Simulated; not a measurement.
# AlAsH₈N₂: search for a transition state

Aim: find the saddle point of a four-centre ligand exchange that is to form Al1–As6, H2–H5 and break Al1–H2, H5–As6, prove it by its vibrations, and relax downhill on both sides to see what it joins.

Program: an electronic-structure code, Gaussian basis. Level of theory: PBE0-D4, def2-SVP first, then def2-TZVP. These are calculated values, not measurements.

152 further runs of the same task are left out: 152 set aside as unsound or not needed. Runs told in other sessions of the task aren't counted.

### 1 The starting structure

The guess: 12 atoms, charge 0, spin multiplicity 1.

Atoms are counted from 1 here; the program's logs count them from 0.

Bond lengths: Al1–H2 1.782 Å, Al1–N3 1.785 Å, Al1–N4 1.787 Å, Al1–As6 2.425 Å, N3–H7 1.011 Å, N3–H8 1.012 Å, N4–H9 1.013 Å, N4–H10 1.012 Å, As6–H11 1.539 Å, As6–H12 1.504 Å. Angles: H2–Al1–N3 106.3°, H2–Al1–N4 109.2°, H2–Al1–As6 72.4°, N3–Al1–N4 122.8°, N3–Al1–As6 113.2°, N4–Al1–As6 119.5°, Al1–N3–H7 125.4°, Al1–N3–H8 127.1°, H7–N3–H8 107.5°, Al1–N4–H9 128.9°, Al1–N4–H10 123.7°, H9–N4–H10 107.4°, Al1–As6–H11 143.1°, Al1–As6–H12 81.8°, H11–As6–H12 90.0°.

Geometry (Å):

```
atom    x (Å)    y (Å)    z (Å)
 Al1  -0.1886   0.2548   0.2503
  H2  -0.5651   0.5332  -1.4694
  N3   0.3461   1.8264   0.9059
  N4  -1.5012  -0.7062   0.9897
  H5   0.2979   0.0996  -2.0966
 As6   1.5154  -0.8616  -1.0647
  H7  -0.1702   2.3910   1.5665
  H8   1.1851   2.3369   0.6599
  H9  -1.8034  -1.6464   0.7663
 H10  -2.1152  -0.3547   1.7129
 H11   2.5706  -1.9807  -1.0177
 H12   0.4286  -1.8923  -1.2030
```

Distances that are to change: Al1–As6 2.42 Å, H2–H5 1.15 Å, Al1–H2 1.78 Å, H5–As6 1.86 Å.

### 2 Relaxing the guess with the reacting distances held

hold/in.yaml reads:

```yaml
crystal:
  periodic: [false, false, false]
  atoms:
    - {symbol: Al, position_ang: [-0.188600, 0.254800, 0.250300]}
    - {symbol: H, position_ang: [-0.565100, 0.533200, -1.469400]}
    - {symbol: N, position_ang: [0.346100, 1.826400, 0.905900]}
    - {symbol: N, position_ang: [-1.501200, -0.706200, 0.989700]}
    - {symbol: H, position_ang: [0.297900, 0.099600, -2.096600]}
    - {symbol: As, position_ang: [1.515400, -0.861600, -1.064700]}
    - {symbol: H, position_ang: [-0.170200, 2.391000, 1.566500]}
    - {symbol: H, position_ang: [1.185100, 2.336900, 0.659900]}
    - {symbol: H, position_ang: [-1.803400, -1.646400, 0.766300]}
    - {symbol: H, position_ang: [-2.115200, -0.354700, 1.712900]}
    - {symbol: H, position_ang: [2.570600, -1.980700, -1.017700]}
    - {symbol: H, position_ang: [0.428600, -1.892300, -1.203000]}
basis:
  gaussian: {orbitals: def2-SVP}
hamiltonian: {xc: pbe0, dispersion: d4}
relax: {f_tol: 0.04, max_steps: 150, escape_saddle: false, constraints: [{distance: [0, 5]}, {distance: [1, 4]}, {distance: [0, 1]}, {distance: [4, 5]}]}
```

Launch:

```console
$ dft run in.yaml --threads 8 --pin off --events-out ev --progress --plain --max-ram 19148MiB
```

Further steps of the session: A starting Hessian; Saddle search in the small basis; Saddle search in triple zeta; Vibrations at the point found; Relaxing after a step of 0.30 Å one way along the mode; Relaxing after a step of 0.30 Å the other way along the mode.

What does the calculation give? Wanted: imaginary mode; barrier from the start side; barrier from the end side; energy of the step; pairs that change; zero-point energy at the saddle.

**Answer**, as computed:

| quantity | value |
| --- | --- |
| imaginary mode | 981i cm⁻¹ |
| barrier from the start side | 95.5 kJ/mol |
| barrier from the end side | 131.0 kJ/mol |
| energy of the step | -35.4 kJ/mol |
| pairs that change | Al1–As6 formed, H2–H5 formed, Al1–H2 broken, H5–As6 broken |
| zero-point energy at the saddle | 2.165 eV |

One imaginary mode, 981i cm⁻¹, makes this a first-order saddle. Going downhill both ways gives the intended start and end. At PBE0-D4/def2-TZVP the electronic barrier is 95.5 kJ/mol, about 39 kT at 298 K, and the step runs 35.4 kJ/mol downhill. The ends are the nearest minima, not always the lowest complexes.

Cost: 160 of the runs behind this (inputs of 2 to 12 atoms) needed 0.15 s to 5.2 min of wall time each (median 3.3 s), on 8 threads of Intel Xeon at 2.5 GHz. Among them: PBE0-D4/def2-SVP (5 runs, 12 atoms), 1.8 s to 2.7 min each; PBE0-D4/def2-TZVP relaxation (4 runs, 2 to 10 atoms), 0.3 to 56 s each; PBE0-D4/def2-TZVP vibrational analysis (7 runs, 2 to 12 atoms), 0.61 s to 4.9 min each; PBE0-D4/def2-TZVP (2 runs, 12 atoms), 3.3 to 5.2 min each. This isn't a like-for-like benchmark. The hosts were shared, and the program was a development build.
